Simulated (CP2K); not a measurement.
# GeNH3Cl (SMILES [NH2][GeH][Cl]) at UHSE06/DZVP-MOLOPT-SR-GTH (core potential, admm exchange OPTX, admm type ADMMS, epsfit 1e-05, ngrids 5)

Aim: energy and one-electron properties of GeNH3Cl. 

The results are computed with CP2K 2026.2.

## (1) The system as given

GeNH3Cl has 6 atoms, charge 0, and is taken as a doublet. SMILES: `[NH2][GeH][Cl]`. Geometry: relaxed at PBE0-D4/def2-TZVP. This is one conformer, not always the lowest.

Bond lengths: N1–Ge2 1.836 Å, Ge2–Cl3 2.169 Å, N1–H4 1.011 Å, N1–H5 1.011 Å, Ge2–H6 1.560 Å. Angles: N1–Ge2–Cl3 104.1°, N1–Ge2–H6 106.5°, Cl3–Ge2–H6 107.8°, Ge2–N1–H4 115.7°, Ge2–N1–H5 115.6°, H4–N1–H5 109.9°.

## (2) Energy and one-electron properties at UHSE06/DZVP-MOLOPT-SR-GTH (core potential, admm exchange OPTX, admm type ADMMS, epsfit 1e-05, ngrids 5)

File molecule.inp:

```
&GLOBAL
  PROJECT molecule
  RUN_TYPE ENERGY_FORCE
  PRINT_LEVEL MEDIUM
&END GLOBAL

&FORCE_EVAL
  METHOD Quickstep
  &DFT
    BASIS_SET_FILE_NAME BASIS_MOLOPT
    BASIS_SET_FILE_NAME BASIS_ADMM_UZH
    POTENTIAL_FILE_NAME POTENTIAL_UZH
    MULTIPLICITY 2
    SPIN_POLARIZED T
    &QS
      METHOD GAPW
      EPS_DEFAULT 1.0E-10
      EPSFIT 1.0E-05
    &END QS
    &MGRID
      CUTOFF 250
      REL_CUTOFF 60
      NGRIDS 5
    &END MGRID
    &POISSON
      PERIODIC NONE
      POISSON_SOLVER MULTIPOLE
    &END POISSON
    &SCF
      SCF_GUESS ATOMIC
      EPS_SCF 1.0E-06
      MAX_SCF 40
      &OT
        MINIMIZER DIIS
        PRECONDITIONER FULL_ALL
        ENERGY_GAP 0.01
      &END OT
      &OUTER_SCF
        EPS_SCF 1.0E-06
        MAX_SCF 5
      &END OUTER_SCF
    &END SCF
    &XC
      &XC_FUNCTIONAL
        &HYB_GGA_XC_HSE06
        &END HYB_GGA_XC_HSE06
      &END XC_FUNCTIONAL
      &HF
        FRACTION 0.25
        &SCREENING
          EPS_SCHWARZ 1.0E-09
        &END SCREENING
        &INTERACTION_POTENTIAL
          POTENTIAL_TYPE SHORTRANGE
          OMEGA 0.11
        &END INTERACTION_POTENTIAL
        &MEMORY
          MAX_MEMORY 1050
        &END MEMORY
      &END HF
    &END XC
    &AUXILIARY_DENSITY_MATRIX_METHOD
      ADMM_TYPE ADMMS
      EXCH_CORRECTION_FUNC OPTX
    &END AUXILIARY_DENSITY_MATRIX_METHOD
    &LOCALIZE
      METHOD CRAZY
      OPERATOR BERRY
      EPS_LOCALIZATION 1.0E-5
      &PRINT
        &WANNIER_CENTERS
          IONS+CENTERS T
          FILENAME =centres.xyz
        &END WANNIER_CENTERS
        &WANNIER_SPREADS
          FILENAME =spreads.txt
        &END WANNIER_SPREADS
      &END PRINT
    &END LOCALIZE
    &PRINT
      &MOMENTS
        PERIODIC F
        REFERENCE COM
        MAX_MOMENT 1
      &END MOMENTS
      &MO_CUBES
        NLUMO 3
        NHOMO -1
        WRITE_CUBE F
      &END MO_CUBES
      &HIRSHFELD OFF
      &END HIRSHFELD
      &E_DENSITY_CUBE
        STRIDE 2 2 2
      &END E_DENSITY_CUBE
      &ELF_CUBE
        STRIDE 2 2 2
      &END ELF_CUBE
      &V_HARTREE_CUBE
        STRIDE 2 2 2
      &END V_HARTREE_CUBE
      &OVERLAP_CONDITION ON
      &END OVERLAP_CONDITION
      &KINETIC_ENERGY ON
      &END KINETIC_ENERGY
    &END PRINT
  &END DFT
  &SUBSYS
    &CELL
      ABC 9.2 10.1 9.7
      PERIODIC NONE
    &END CELL
    &COORD
      N      4.024450     5.760750     4.025650
      Ge     4.546150     5.291850     5.722050
      Cl     5.713750     3.485950     5.437250
      H      3.486250     6.614050     3.952550
      H      3.582050     5.028550     3.486750
      H      5.513950     6.411950     6.213250
    &END COORD
    &KIND N
      BASIS_SET ORB DZVP-MOLOPT-SR-GTH-q5
      BASIS_SET AUX_FIT admm-dzp-q5
      POTENTIAL GTH-PBE0-q5
    &END KIND
    &KIND Ge
      BASIS_SET ORB DZVP-MOLOPT-SR-GTH-q4
      BASIS_SET AUX_FIT admm-dzp-q4
      POTENTIAL GTH-PBE0-q4
    &END KIND
    &KIND Cl
      BASIS_SET ORB DZVP-MOLOPT-SR-GTH-q7
      BASIS_SET AUX_FIT admm-dzp-q7
      POTENTIAL GTH-PBE0-q7
    &END KIND
    &KIND H
      BASIS_SET ORB DZVP-MOLOPT-SR-GTH-q1
      BASIS_SET AUX_FIT admm-dzp-q1
      POTENTIAL GTH-PBE0-q1
    &END KIND
  &END SUBSYS
  &PRINT
    &FORCES ON
    &END FORCES
  &END PRINT
&END FORCE_EVAL
```

Command:

```bash
OMP_NUM_THREADS=1 cp2k.psmp -i molecule.inp -o molecule.out
```

Output:

```text
CP2K| version string:                                       CP2K version 2026.2
 CP2K| Input file name                                              molecule.inp

 GLOBAL| Basis set file name                                        BASIS_MOLOPT
 GLOBAL| Potential file name                                       POTENTIAL_UZH
 GLOBAL| Coordinate file name                                      __STD_INPUT__
 GLOBAL| Method name                                                        CP2K
 GLOBAL| Project name                                                   molecule
 GLOBAL| Run type                                                   ENERGY_FORCE
 GLOBAL| FFT library                                                       FFTW3
 GLOBAL| Diagonalization library                                       ScaLAPACK
 GLOBAL| Global print level                                               MEDIUM
 GLOBAL| Total number of message passing processes                             1
 GLOBAL| Number of threads for this process                                    1
 GLOBAL| CPU model name                                                  UNKNOWN

 CELL| Volume [angstrom^3]:                                           901.324000
 CELL| Vector a [angstrom]:       9.200     0.000     0.000   |a| =     9.200000
 CELL| Vector b [angstrom]:       0.000    10.100     0.000   |b| =    10.100000
 CELL| Vector c [angstrom]:       0.000     0.000     9.700   |c| =     9.700000
 CELL| Angle (b,c), alpha [degree]:                                    90.000000
 CELL| Angle (a,c), beta  [degree]:                                    90.000000
 CELL| Angle (a,b), gamma [degree]:                                    90.000000
 CELL| Numerically orthorhombic:                                             YES
 CELL| Periodicity                                                          NONE

 GENERATE|  Preliminary Number of Bonds generated:                             0
 GENERATE|  Achieved consistency in connectivity generation.

 PW_GRID| Information for grid number                                          1
 PW_GRID| Cutoff [a.u.]                                                     31.2
 PW_GRID| spherical cutoff:                                                   NO
 PW_GRID|   Bounds   1              0      49                Points:          50
 PW_GRID|   Bounds   2              0      49                Points:          50
 PW_GRID|   Bounds   3              0      49                Points:          50
 PW_GRID| Volume element (a.u.^3)  0.4866E-01     Volume (a.u.^3)      6082.4359
 PW_GRID| Grid span                                                    HALFSPACE

 DFT| Spin unrestricted (spin-polarized) Kohn-Sham calculation               UKS
 DFT| Multiplicity                                                             2
 DFT| Number of spin states                                                    2
 DFT| Charge                                                                   0
 DFT| Self-interaction correction (SIC)                                       NO
 DFT| Cutoffs: density                                              1.000000E-10
 DFT|          gradient                                             1.000000E-10
 DFT|          tau                                                  1.000000E-10
 DFT|          cutoff_smoothing_range                               0.000000E+00
 DFT| XC density smoothing                                                  NONE
 DFT| XC derivatives                                                          PW

 FUNCTIONAL| HYB_GGA_XC_HSE06:
 FUNCTIONAL| {scale=1.000, spin-polarized}

[... 310 lines left out ...]
  Step     Update method      Time    Convergence         Total energy    Change
[... 1 line left out ...]
  Decoupling Energy:                                               0.0046255128
[... 2 lines left out ...]
  Decoupling Energy:                                               0.0015932148
[... 1 line left out ...]
  Decoupling Energy:                                               0.0006320255
[... 1 line left out ...]
  Decoupling Energy:                                               0.0004205373
[... 1 line left out ...]
  Decoupling Energy:                                               0.0004177364
[... 1 line left out ...]
  Decoupling Energy:                                               0.0003609846
[... 1 line left out ...]
  Decoupling Energy:                                               0.0004065565
[... 1 line left out ...]
  Decoupling Energy:                                               0.0003887113
[... 1 line left out ...]
  Decoupling Energy:                                               0.0003958544
[... 1 line left out ...]
  Decoupling Energy:                                               0.0003937956
[... 1 line left out ...]
  Decoupling Energy:                                               0.0003938077
[... 1 line left out ...]
  Decoupling Energy:                                               0.0003934012
[... 1 line left out ...]
  Decoupling Energy:                                               0.0003930153
[... 1 line left out ...]
  Decoupling Energy:                                               0.0003931469
[... 1 line left out ...]
  Decoupling Energy:                                               0.0003931698
[... 1 line left out ...]
  Decoupling Energy:                                               0.0003931445
[... 1 line left out ...]
  Decoupling Energy:                                               0.0003931804
[... 1 line left out ...]
  Decoupling Energy:                                               0.0003931341
[... 1 line left out ...]
  Decoupling Energy:                                               0.0003931216
[... 1 line left out ...]
  Decoupling Energy:                                               0.0003931097
[... 2 lines left out ...]
  *** SCF run converged in    20 steps ***
[... 10 lines left out ...]
  Core Hamiltonian energy:                                     18.52460070854472
  Hartree energy:                                              35.00458949983101
  Exchange-correlation energy:                                 -6.07816524485548
  Hartree-Fock Exchange energy:                                -1.45836938503417
[... 4 lines left out ...]
  Total energy:                                               -30.60536504394777
[... 1 line left out ...]
  outer SCF iter =    1 RMS gradient =   0.93E-06 energy =        -30.6053650439
  outer SCF loop converged in   1 iterations or   20 steps
[... 34 lines left out ...]
  Electronic kinetic energy:                                  16.52779872845242
[... 5 lines left out ...]
  Dipoles are based on the traditional operator.
  Dipole moment [Debye]
[... 9 lines left out ...]
  Eigenvalues of the occupied subspace spin            2
 ---------------------------------------------
      -0.87207023     -0.80733613     -0.53463375     -0.49808045
      -0.38555876     -0.35357657     -0.31641811     -0.30125342
      -0.27651873
 Fermi Energy [eV] :   -7.524457

 LOCALIZE| The spread relative to a set of orbitals is computed
 LOCALIZE| Orbitals to be localized: All orbitals
 LOCALIZE| If fractional occupation, fully occupied MOs are those
           within occupation tolerance of       0.00000001
 LOCALIZE| Spread defined by the Berry phase operator
 LOCALIZE| Optimal unitary transformation generated by Crazy angle algorithm
 LOCALIZE| maximum angle:       0.20000000
 LOCALIZE| scaling:       1.00000000
 LOCALIZE| use diag:F

 LOCALIZATION| Computing localization properties for OCCUPIED ORBITALS. Spin:  1
    Spread Functional     sum_in -w_i ln(|z_in|^2)    sum_in w_i(1-|z_in|^2)
                          sum_in w_i(1-|z_in|^2)/n
    Initial Spread (Berry) :                89.8836920846       72.5721086536
                                             7.2572108654
 CRAZY|   Iter            value        gradient   Max. eval       limit
 CRAZY|      1 1378.06015478834      0.2954E+03  0.1083E+01  0.2000E+00
 CRAZY|      2 1255.10258173074      0.3494E+03  0.6582E+00  0.2000E+00
 CRAZY|      3 1192.32844374692      0.1961E+03  0.2888E+00  0.2000E+00
[... 442 lines of this table left out ...]
 CRAZY|    446 1176.24764127755      0.9965E-05  0.1624E-06  0.2000E+00
    Localization  for spin   1 converged in    446 iterations
    Spread Functional     sum_in -w_i ln(|z_in|^2)    sum_in w_i(1-|z_in|^2)
                          sum_in w_i(1-|z_in|^2)/n
    Total Spread (Berry) :                  31.8613250297       29.7947008177
                                             2.9794700818

 LOCALIZATION| Computing localization properties for OCCUPIED ORBITALS. Spin:  2
    Spread Functional     sum_in -w_i ln(|z_in|^2)    sum_in w_i(1-|z_in|^2)
                          sum_in w_i(1-|z_in|^2)/n
    Initial Spread (Berry) :                72.9407356640       60.1764032475
                                             6.6862670275
 CRAZY|   Iter            value        gradient   Max. eval       limit
 CRAZY|      1 1184.12913763466      0.3509E+03  0.1125E+01  0.2000E+00
 CRAZY|      2 1104.34972496040      0.5849E+02  0.8481E+00  0.2000E+00
 CRAZY|      3 1087.96794299607      0.2842E+02  0.4865E+00  0.2000E+00
[... 456 lines of this table left out ...]
 CRAZY|    460 1082.88064777031      0.9742E-05  0.1426E-06  0.2000E+00
    Localization  for spin   2 converged in    460 iterations
    Spread Functional     sum_in -w_i ln(|z_in|^2)    sum_in w_i(1-|z_in|^2)
                          sum_in w_i(1-|z_in|^2)/n
    Total Spread (Berry) :                  29.3762589656       27.4296872439
                                             3.0477430271

  Using OT eigensolver for additional unoccupied orbitals spin            1
  Lowest Eigenvalues of the unoccupied subspace spin            1
 -----------------------------------------------------
 OT| Eigensolver reached convergence in 181 iterations
      -0.00172659      0.03118334      0.10739055

  Using OT eigensolver for additional unoccupied orbitals spin            2
  Lowest Eigenvalues of the unoccupied subspace spin            2
 -----------------------------------------------------
 OT| Eigensolver reached convergence in 123 iterations
      -0.11162971      0.01259594      0.04609593

 HOMO - LUMO gap [eV] :    5.572692
 HOMO - LUMO gap [eV] :    4.486858

 *** WARNING in qs_scf_post_gpw.F:1989 :: ELF not implemented for GAPW ***
 *** calculations!                                                     ***

  Decoupling Energy:                                               0.0003931073

 ENERGY| Total FORCE_EVAL ( QS ) energy [hartree]            -30.605365044135709

 FORCES| Atomic forces [hartree/bohr]
 FORCES|   Atom     x               y               z               |f|
 FORCES|      1  5.24949250E-03  1.04318017E-03 -8.19132789E-04   5.41445980E-03
 FORCES|      2  3.56156342E-03  6.93447632E-03  6.49414212E-03   1.01462100E-02
 FORCES|      3  1.65481704E-03 -1.46526216E-03 -1.61796248E-04   2.21621088E-03
 FORCES|      4 -2.69383617E-03  2.73236012E-03 -1.45712749E-04   3.83976267E-03
 FORCES|      5 -2.47227215E-03 -2.61981648E-03 -1.64475749E-03   3.95989838E-03
 FORCES|      6 -5.15923215E-03 -6.62864657E-03 -3.57095754E-03   9.12734187E-03
 FORCES| Sum     1.40532500E-04 -3.70859831E-06  1.51785308E-04
 FORCES| Total atomic force                                       2.06886242E-04

 MEMORY| Estimated peak process memory [MiB]                                 723

 -------------------------------------------------------------------------------
 ----                             MULTIGRID INFO                            ----
 -------------------------------------------------------------------------------
 count for grid        1:          25147          cutoff [a.u.]          125.00
 count for grid        2:           7715          cutoff [a.u.]           41.67
 count for grid        3:           4045          cutoff [a.u.]           13.89
 count for grid        4:             90          cutoff [a.u.]            4.63
 count for grid        5:              0          cutoff [a.u.]            1.54
 total gridlevel count  :          36997

 -------------------------------------------------------------------------------
 -                                                                             -
 -                                T I M I N G                                  -
 -                                                                             -
 -------------------------------------------------------------------------------
 SUBROUTINE                       CALLS  ASD         SELF TIME        TOTAL TIME
                                MAXIMUM       AVERAGE  MAXIMUM  AVERAGE  MAXIMUM
 CP2K                                 1  1.0    0.028    0.028  100.192  100.192
 qs_forces                            1  2.0    0.000    0.000   99.849   99.849
 rebuild_ks_matrix                   21  6.9    0.000    0.000   94.531   94.531
 qs_ks_build_kohn_sham_matrix        21  7.9    0.004    0.004   94.531   94.531
 qs_energies                          1  3.0    0.000    0.000   94.470   94.470
 scf_env_do_scf                       1  4.0    0.000    0.000   92.298   92.298
 qs_ks_update_qs_env                 21  6.0    0.000    0.000   89.159   89.159
 scf_env_do_scf_inner_loop           20  5.0    0.002    0.002   86.927   86.927
 qs_vxc_create                       84 10.4    0.002    0.002   74.649   74.649
 xc_vxc_pw_create                    42  9.9    0.298    0.298   68.063   68.063
 xc_rho_set_and_dset_create          84 12.4    0.496    0.496   64.334   64.334
 xc_functional_eval                 567 11.7    2.757    2.757   54.169   54.169
 libxc_lsd_eval                     189 12.0   51.409   51.409   51.411   51.411
 fft_wrap_pw1pw2                   2311 12.6    0.033    0.033   30.958   30.958
 fft_wrap_pw1pw2_130               1303 14.0    0.169    0.169   29.765   29.765
 -------------------------------------------------------------------------------

 -------------------------------------------------------------------------------
```

It also wrote centres.xyz:

```text
16
 Particles+Wannier centers. Iteration:1_0
  N         4.0244500000        5.7607500000        4.0256500000
 Ge         4.5461500000        5.2918500000        5.7220500000
 Cl         5.7137500000        3.4859500000        5.4372500000
  H         3.4862500000        6.6140500000        3.9525500000
  H         3.5820500000        5.0285500000        3.4867500000
  H         5.5139500000        6.4119500000        6.2132500000
  X        -3.8836463662       -3.9414427154       -3.6260122068
  X        -3.8077413189        4.1081116034       -4.2031208705
  X         4.0428034752       -4.9887568283       -3.5265181565
  X         4.1330397387       -4.4847056703        4.5551886708
  X         4.3100272028       -4.2852539660        3.8892277492
  X        -3.5145105561        3.3517815991       -3.8472960284
  X        -3.0766475915        3.5829580685       -4.4069663366
  X         3.6939376627       -3.8465159281        4.0085216394
  X        -3.7563905285        3.2810605044       -4.5332955743
  X         3.7447231763       -4.7723186279        3.7380446292
      15
 Particles+Wannier centers. Iteration:1_0
  N         4.0244500000        5.7607500000        4.0256500000
 Ge         4.5461500000        5.2918500000        5.7220500000
 Cl         5.7137500000        3.4859500000        5.4372500000
  H         3.4862500000        6.6140500000        3.9525500000
  H         3.5820500000        5.0285500000        3.4867500000
  H         5.5139500000        6.4119500000        6.2132500000
  X        -4.0457289192       -4.0509784234       -3.5718159206
  X        -3.9535615244        4.0715843755       -4.1272722623
  X         4.4076196799       -4.3454380986        4.1245227132
  X         3.9676418588       -4.5355134648        4.6803888827
  X        -3.1521633432        3.7474471707       -4.3439405457
  X        -3.6847855402        3.2944681933       -4.6059113624
  X         3.7116192740       -3.8294278840        3.9880273491
  X        -3.4813934767        3.2968096322       -3.8740881637
  X         3.7674552991       -4.7707139310        3.7042205538
```

Wall time 1.7 min (1 thread of Arm Neoverse V1, shared host); peak memory 0.71 GiB.

Atomic charges (e):

```
atom  Mulliken
  N1    -0.433
 Ge2    +0.438
 Cl3    -0.333
  H4    +0.116
  H5    +0.126
  H6    +0.085
```

## (3) What came out

At UHSE06/DZVP-MOLOPT-SR-GTH (core potential, admm exchange OPTX, admm type ADMMS, epsfit 1e-05, ngrids 5):

```
                          quantity         value
                      total energy  -30.60537 Eh
                     dipole moment        3.08 D
HOMO energy (highest over α and β)      -5.62 eV
 LUMO energy (lowest over α and β)      -3.04 eV
                              ⟨S²⟩         0.754
          largest force on an atom    0.522 eV/Å
```

In words: The largest force is 0.52 eV/Å: the shape isn't a stationary point for this species at this level.
